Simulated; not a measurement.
# KZrO3: one candidate of a structure search, part 3 of 3

Aim: relax a trial structure of KZrO3 and see where it ends.

DFT PBE, scalar-relativistic, plane waves, PAW.

### Step 6. Variant: accuracy high

File input.yaml:

```yaml
crystal:
  lattice:
    - [4.7286841763, 0.0, 0.0]
    - [-2.3643420882, 4.0951606232, 0.0]
    - [0.0, 0.0, 5.0286928981]
  atoms:
    - { symbol: K, position: [0.0, 0.0, 0.0] }
    - { symbol: Zr, position: [0.0, 0.0, 0.5], spin: 1.12 }
    - { symbol: O, position: [0.5, 0.0, 0.0], spin: -0.2 }
    - { symbol: O, position: [0.0, 0.5, 0.0], spin: -0.2 }
    - { symbol: O, position: [0.5, 0.5, 0.0], spin: -0.2 }
basis:
  ecutwfc: 420
kpoints:
  mp_grid: { grid: [12, 12, 8] }
hamiltonian:
  xc: pbe
scf:
  occupations: { method: gaussian, width: 0.1 }
output:
  forces: true
  eigenvalues: true
  stress: true
magnetization:
  spin_polarized: true
accuracy: high
```

Launch:

```bash
$ dft run input.yaml --threads 1 --pin off --max-ram 2560MiB --backend cpu --events-out ev --progress --plain --runs-dir out
```

The program printed:

```text
Warning: RAYON_NUM_THREADS=1 ignored (pool sized by the plan → 1); use --threads N
Engine: dft, aarch64-unknown-linux-gnu
Pseudopotentials: kind: paw
Pseudopotential: K, paw, valence charge 9, recommended cutoff 420 eV (normal), K.paw
Pseudopotential: Zr, paw, valence charge 12, recommended cutoff 420 eV (normal), Zr.paw
Pseudopotential: O, paw, valence charge 6, recommended cutoff 420 eV (normal), O.paw
Functional definition: PBE
  parameter kappa = 0.804
  parameter beta = 0.06672455060314922
  exchange = pbe_x(kappa = kappa, mu = beta*pi^2/3)
  correlation = pbe_c(beta = beta)
Crystal: 5 atoms, lattice volume = 97.379 Å³
Basis set: ecut = 420 eV, 1907 PW (Γ), exchange–correlation on 72×72×80 points (8 copies of the dense FFT grid, shifted against one another)
Bands: 26, of which v1, the nominal top of the filled ones, is band 20 counted from 1 (19 counted from 0)
Symmetry: 24 space group operations
Space group: P6/mmm (ITA 191), of the structure as read, at distance tolerance 4.6e-5 Å
Magnetic group: BNS 191.233 (UNI 1463), of the structure as read, at distance tolerance 4.6e-5 Å
k-points: 95 of 1152
Non-local potential: K, projectors of the file, l = 0: 3, l = 1: 2, l = 2: 2
Non-local potential: Zr, projectors of the file, l = 0: 3, l = 1: 2, l = 2: 2, l = 3: 2
Non-local potential: O, projectors of the file, l = 0: 2, l = 1: 2, l = 2: 1
PAW form: soft (Blöchl's): semilocal exchange-correlation on the pseudo side does not see the compensation charge
PAW one-centre angular grid: K, 110 points (default); XC on 64 Gauss nodes
PAW one-centre angular grid: Zr, 590 points (default); XC on 64 Gauss nodes
PAW one-centre angular grid: O, 110 points (default); XC on 64 Gauss nodes
Initial density: superposition of atomic densities (chi_scale 0.1, normalization cell, long waves kept (reshape's long-wave potential 0.04 eV rms))
Starting moments: Σ|m| = 1.72 μB on 4 of 5 sites
Initial wavefunctions: pseudopotential atomic-orbital guess
Functional: x = pbe(κ = 0.804, μ = 0.2195149727645171), c = pbe(β = 0.06672455060314922)
SCF iter   1: F=—  HF=-7412.773777 eV  |F-HF|=—  |Δ(HF+E_count)|=         —  Δρ=9.77e-2 (↑9.77e-2 ↓6.46e-2)  dr2=3.90e1  dr2_m=5.32e-1  M=1.296 μB ∫|m|=3.653 μB  β_m=0.30  ethr=3.10e-3  ⟨swp⟩=6.7  Hψ=24181  notcnv=0
Mixer restart at iter 1: flushing history
preconditioner: auto → Kerker (q_TF=auto, 2.342 Å⁻¹)  [metal: Δε(μ)=0.001 eV  Ē_g=8.105 eV  σ=0.100 eV  W_gap=0.00  n_scr=20 (ndim 8)  ℏωp=20.3 eV  f_vac=0.000  D(μ)=5.00/eV (n_scr^D=52)]
spin=Collinear: Kerker preconditioning applied to the charge; magnetization (m = ρ↑ − ρ↓) channel mixes plain (no charge-response kernel on spin).
SCF iter   2: F=—  HF=-7410.072116 eV  |F-HF|=—  |Δ(HF+E_count)|=    2.70e0  Δρ=5.66e-2 (↑5.66e-2 ↓2.76e-2)  dr2=1.29e1  dr2_m=3.94e-1  M=1.546 μB ∫|m|=4.050 μB  β_m=0.46  ethr=3.10e-3  ⟨swp⟩=2.9  Hψ=11005  notcnv=0  defer=137
SCF iter   3: F=—  HF=-7407.389336 eV  |F-HF|=—  |Δ(HF+E_count)|=    2.68e0  Δρ=1.72e-2 (↑1.72e-2 ↓1.62e-2)  dr2=1.08e0  dr2_m=1.73e-2  M=1.622 μB ∫|m|=3.520 μB  β_m=0.62  ethr=3.10e-3  ⟨swp⟩=3.1  Hψ=11795  notcnv=0  defer=128
SCF iter   4: F=—  HF=-7408.458081 eV  |F-HF|=—  |Δ(HF+E_count)|=    1.07e0  Δρ=1.33e-2 (↑1.33e-2 ↓5.31e-3)  dr2=6.98e-1  dr2_m=2.67e-2  M=1.516 μB ∫|m|=2.937 μB  β_m=0.81  ethr=2.76e-3  ⟨swp⟩=2.1  Hψ=9126  notcnv=0  defer=128
SCF iter   5: F=—  HF=-7408.722651 eV  |F-HF|=—  |Δ(HF+E_count)|=   2.65e-1  Δρ=4.72e-3 (↑4.72e-3 ↓2.94e-3)  dr2=2.00e-1  dr2_m=3.32e-3  M=1.478 μB ∫|m|=2.822 μB  β_m=0.90  ethr=1.79e-3  ⟨swp⟩=2.3  Hψ=7753  notcnv=0  defer=117
SCF iter   6: F=—  HF=-7408.685951 eV  |F-HF|=—  |Δ(HF+E_count)|=   3.67e-2  Δρ=6.76e-3 (↑6.76e-3 ↓1.38e-3)  dr2=1.08e-1  dr2_m=8.51e-3  M=1.528 μB ∫|m|=3.085 μB  β_m=0.95  ethr=5.13e-4  ⟨swp⟩=2.2  Hψ=8192  notcnv=0  defer=95
SCF iter   7: F=—  HF=-7408.704350 eV  |F-HF|=—  |Δ(HF+E_count)|=   1.84e-2  Δρ=1.75e-3 (↑1.75e-3 ↓9.37e-4)  dr2=4.96e-3  dr2_m=9.89e-4  M=1.523 μB ∫|m|=3.071 μB  β_m=0.98  ethr=2.78e-4  ⟨swp⟩=2.1  Hψ=6901  notcnv=0  defer=111
SCF iter   8: F=—  HF=-7408.707798 eV  |F-HF|=—  |Δ(HF+E_count)|=   3.45e-3  Δρ=8.42e-4 (↑8.42e-4 ↓5.19e-4)  dr2=2.10e-3  dr2_m=1.04e-4  M=1.526 μB ∫|m|=3.075 μB  β_m=0.99  ethr=1.27e-5  ⟨swp⟩=2.0  Hψ=9365  notcnv=0  defer=112
SCF iter   9: F=—  HF=-7408.708297 eV  |F-HF|=—  |Δ(HF+E_count)|=   4.99e-4  Δρ=3.57e-4 (↑3.57e-4 ↓2.78e-4)  dr2=4.21e-4  dr2_m=1.94e-5  M=1.536 μB ∫|m|=3.092 μB  β_m=0.99  ethr=5.37e-6  ⟨swp⟩=2.1  Hψ=6893  notcnv=0  defer=112
SCF iter  10: F=—  HF=-7408.708371 eV  |F-HF|=—  |Δ(HF+E_count)|=   7.36e-5  Δρ=7.48e-5 (↑7.48e-5 ↓4.65e-5)  dr2=8.28e-6  dr2_m=1.63e-6  M=1.541 μB ∫|m|=3.103 μB  β_m=1.00  ethr=1.08e-6  ⟨swp⟩=2.1  Hψ=8329  notcnv=0  defer=112
SCF iter  11: F=—  HF=-7408.708328 eV  |F-HF|=—  |Δ(HF+E_count)|=   4.34e-5  Δρ=2.74e-5 (↑2.74e-5 ↓1.38e-5)  dr2=1.03e-6  dr2_m=2.39e-7  M=1.540 μB ∫|m|=3.104 μB  β_m=1.00  ethr=2.12e-8  ⟨swp⟩=2.0  Hψ=8539  notcnv=0  defer=112
SCF iter  12: F=—  HF=-7408.708328 eV  |F-HF|=—  |Δ(HF+E_count)|=   8.46e-7  Δρ=7.14e-6 (↑7.14e-6 ↓5.96e-6)  dr2=9.11e-8  dr2_m=1.78e-8  M=1.540 μB ∫|m|=3.104 μB  β_m=1.00  ethr=2.65e-9  ⟨swp⟩=2.1  Hψ=7711  notcnv=0  defer=112
SCF iter  13: F=—  HF=-7408.708328 eV  |F-HF|=—  |Δ(HF+E_count)|=   8.77e-8  Δρ=6.22e-6 (↑6.22e-6 ↓3.38e-6)  dr2=1.51e-7  dr2_m=2.81e-9  M=1.540 μB ∫|m|=3.105 μB  β_m=0.97  ethr=2.34e-10  ⟨swp⟩=2.0  Hψ=8446  notcnv=0  defer=112
iter 14 met the thresholds in force, and the SCF goes on for the forces or the stress (scf.convergence.dr2_threshold)
SCF iter  14: F=-7408.708328 eV  HF=-7408.708328 eV  |F-HF|=2.01e-9  |Δ(HF+E_count)|=   1.97e-9  Δρ=1.21e-6 (↑1.21e-6 ↓5.55e-7)  dr2=3.90e-9  dr2_m=2.85e-10  M=1.540 μB ∫|m|=3.104 μB  β_m=0.98  ethr=2.34e-10  ⟨swp⟩=4.8  Hψ=16938  notcnv=0
SCF iter  15: F=—  HF=-7408.708328 eV  |F-HF|=—  |Δ(HF+E_count)|=   1.24e-9  Δρ=2.39e-7 (↑2.00e-7 ↓2.39e-7)  dr2=2.34e-11  dr2_m=3.66e-11  M=1.540 μB ∫|m|=3.104 μB  β_m=0.99  ethr=1.00e-11  ⟨swp⟩=2.0  Hψ=5796  notcnv=0
SCF iter  16: F=-7408.708328 eV  HF=-7408.708328 eV  |F-HF|=1.27e-11  |Δ(HF+E_count)|=  7.09e-11  Δρ=8.22e-8 (↑8.22e-8 ↓2.47e-8)  dr2=1.96e-11  dr2_m=1.23e-12  M=1.540 μB ∫|m|=3.104 μB  ethr=1.00e-12  ⟨swp⟩=2.4  Hψ=15592  notcnv=0
SCF 1 converged in 16 iterations: F = -7408.708328 eV  dr2 = 1.96e-11
SCF converged after 16 iterations
Magnetization: 1.5396 μB (20.2698 up, 18.7302 down)
Absolute magnetization: 3.1051 μB (∫|ρ↑−ρ↓|, with the PAW one-centre terms)
Spin contamination: 0.5047 ħ² per cell (⟨S²⟩ above its minimum at these occupations)
Per-site moments (μB) at R_I (Å): [(0.05403553602949169, 0.975291111367913), (1.1619105939901515, 1.037167910233125), (-0.2537091620621127, 0.975291111367913), (-0.2537091620621128, 0.975291111367913), (-0.25370916206211297, 0.975291111367913)]
Free energy (F): -7408.708328 eV
Harris-Foulkes:  -7408.708328 eV  (|F-HF|=1.27e-11)
Internal energy: -7408.678461 eV  (E = F + TS)
E sigma→0 (E₀):  -7408.693395 eV
Entropy (-TS):   -0.029868 eV (-5.974 meV/atom)
Fermi energy:    5.120388 eV
--- Per-component energies (eV) ---
  E_band       = -332.849557
  E_kinetic    = 1095.397851
  E_local      = -2861.822103  (includes V_loc(G=0)·N_el)
  E_nonlocal   = 243.037433
  E_hartree    = 1015.553213
  E_xc         = -510.623643
  E_vxc        = -628.167351  (∫ρ·V_xc dr)
  E_paw        = -4206.759108  (= ΣΔE_a)
  E_vpaw       = -212.408466  (= ΣTr[D̂ρ^β])
  E_aug_tail   = 0.006798  (compensation charges beyond the density's cutoff)
  E_ewald      = -2183.468901
  E_smearing   = -0.029868  (= −TS)
  E_closure    = 0.000000  (closes the sum)
  Σ components = -7408.708328   (vs F -7408.708328, Δ=0.00e0)
--- Forces (eV/Å), atoms counted from 1 ---
  atom   1  K      0.00000000    -0.00000000     0.00000000
  atom   2  Zr     0.00000000     0.00000000     0.00000000
  atom   3  O      0.00000000    -0.00000000     0.00000000
  atom   4  O      0.00000000     0.00000000     0.00000000
  atom   5  O     -0.00000000     0.00000000     0.00000000
  max |Σ_I F_I| component: 5.93e-30 eV/Å
--- Stress (GPa, compression-positive) ---
        0.009720      -0.000000       0.000000
       -0.000000       0.009720       0.000000
        0.000000       0.000000       0.021584
  P = ⅓ Tr σ = 0.0137 GPa (0.137 kbar)
--- Band table (eV; the first three rows and the last of 190) ---
  k-point 0 ↑: bands = ["-45.8703", "-24.2132", "-23.8923", "-23.8923", "-23.8877", "-12.0318", "-10.3013", "-10.3013", "-8.0982", "-7.4273", "-7.4273", "0.9998", "2.6025", "3.5383", "3.5383", "3.6477", "4.4001", "4.4001", "4.4775", "4.4775", "4.7345", "4.9094", "4.9094", "5.6338", "6.5171", "6.5171"]
  k-point 1 ↑: bands = ["-45.8702", "-24.4349", "-23.8921", "-23.8921", "-23.6414", "-12.0309", "-10.3009", "-10.3009", "-8.2129", "-7.4347", "-7.4347", "1.0019", "2.3426", "3.5277", "3.5277", "3.9796", "4.2590", "4.2590", "4.5934", "4.5934", "5.0666", "5.0666", "5.0870", "5.6338", "6.5179", "6.5179"]
  k-point 2 ↑: bands = ["-45.8700", "-24.6995", "-23.8918", "-23.8918", "-23.3167", "-12.0286", "-10.3000", "-10.3000", "-8.4805", "-7.4526", "-7.4526", "1.0069", "1.9631", "3.5090", "3.5090", "4.0485", "4.0485", "4.5461", "4.8895", "4.8895", "5.3172", "5.3172", "5.6344", "6.0443", "6.5203", "6.5203"]
  k-point 94 ↓: bands = ["-44.8728", "-24.3457", "-22.7361", "-22.7361", "-22.2739", "-12.0753", "-12.0753", "-10.6966", "-8.6153", "-6.5281", "-6.5281", "2.4899", "2.4899", "2.5070", "2.5882", "2.5882", "3.7740", "4.2602", "4.2602", "5.4040", "6.5746", "6.5746", "6.6108", "6.6108", "7.3305", "9.8735"]
```

Run time: 50 s. Hardware: 1 thread of Arm Neoverse V2, shared host; peak memory 0.63 GiB.

```csv
run,ending,energy change,pressure (GPa),gap (eV),abs. moment (μB),force (eV/Å),cycles,time
step 5,converged,0,0.0,0.00,3.11,0.00,-,4.9 min
variant,converged,0.0 meV/atom,0.0,0.00,3.11,0.00,16,50 s
```

Changing the accuracy level leaves the energy as it was (0.0 meV/atom).

### Step 7. Outcome

This closing draws on all 3 parts. Changes of volume or cell count from the first structure of part 1.

| quantity | value |
| --- | --- |
| symmetry at the end (tolerance 0.05 Å) | space group P6/mmm (No. 191) |
| conventional cell | a = 4.729 Å, b = 4.729 Å, c = 5.029 Å, α = 90.00°, β = 90.00°, γ = 120.00° |
| volume | 19.48 Å³/atom |
| energy over the elements (uncorrected; H, N, O, F and Cl as molecules) | +1.57 eV/atom |
| gap on the mesh | none (metal) |
| total moment | 1.54 μB/cell |

What this shows: The space group P6/mmm (No. 191) is kept, and the volume per atom grows by 15.2 % from the first guess. With a positive formation energy it can't be a ground state. No finished test with a distortion of lower symmetry is shown, so the end may be a saddle point. An odd count of electrons in a cell without spin polarisation forces a partly filled band, so those cells are metals by count; spin or a larger cell could change that. Other magnetic orders were not searched.
